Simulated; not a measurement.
# HgBr: the cost of one run

Computed with an electronic-structure code (DFT PBE+D3(BJ), scalar-relativistic, plane waves, PAW, unless a step's input says otherwise).

### Step 1. The structure to begin with

Symmetry: I4/mmm, No. 139, tetragonal system. Conventional cell: a = 4.650 Å, b = 4.650 Å, c = 11.282 Å, α = 90.00°, β = 90.00°, γ = 90.00°. Hg (site symmetry 4mm) is surrounded by 1 Br at 2.60 Å and 1 Hg at 2.60 Å. Br (site symmetry 4mm) has 1 Hg at 2.60 Å as nearest neighbours.

As a file:

```cif
data_structure
_symmetry_space_group_name_H-M 'P 1'
_symmetry_Int_Tables_number 1
_cell_length_a 6.5294
_cell_length_b 6.5294
_cell_length_c 6.5294
_cell_angle_alpha 138.279
_cell_angle_beta 138.279
_cell_angle_gamma 60.476
_cell_volume 121.98
loop_
_atom_site_label
_atom_site_type_symbol
_atom_site_fract_x
_atom_site_fract_y
_atom_site_fract_z
_atom_site_occupancy
Hg1 Hg 0.11543 0.11543 0.00000 1
Hg2 Hg 0.88457 0.88457 0.00000 1
Br1 Br 0.34544 0.34544 0.00000 1
Br2 Br 0.65456 0.65456 0.00000 1
```

This cell was relaxed beforehand with the same method: volume 30.50 Å³/atom, gap on the mesh 1.91 eV.

### Step 2. Optical spectrum

Input file input.yaml:

```yaml
crystal:
  lattice:
    - [-2.325089847, 2.325089847, 5.6409871661]
    - [2.325089847, -2.325089847, 5.6409871661]
    - [2.325089847, 2.325089847, -5.6409871661]
  atoms:
    - { symbol: Hg, position: [0.1154269066, 0.1154269066, 0.0] }
    - { symbol: Hg, position: [0.8845730934, 0.8845730934, 0.0] }
    - { symbol: Br, position: [0.3454448745, 0.3454448745, 0.0] }
    - { symbol: Br, position: [0.6545551255, 0.6545551255, 0.0] }
basis:
  ecutwfc: 420
kpoints:
  mp_grid: { grid: [8, 8, 8] }
hamiltonian:
  xc: pbe
  dispersion: d3bj
scf:
  occupations: { method: gaussian, width: 0.02 }
  n_extra_bands: 16
output:
  forces: false
  stress: false
  eigenvalues: true
  optics: { e_range: [0, 14], sigma: 0.1, nscf_kmesh: { grid: [12, 12, 12] } }
checkpoint:
  read: start.run
  write: ck
  compress: false
  write_wavefunctions: false
  write_every: 100000
```

Command:

```sh
$ dft run input.yaml --threads 1 --pin off --max-ram 2560MiB --backend cpu --events-out ev --progress --plain --runs-dir out
```

What time and memory should one allow on 1 thread of Arm Neoverse V2, shared host?

About 3.5 min, with a peak of 1.6 GiB.
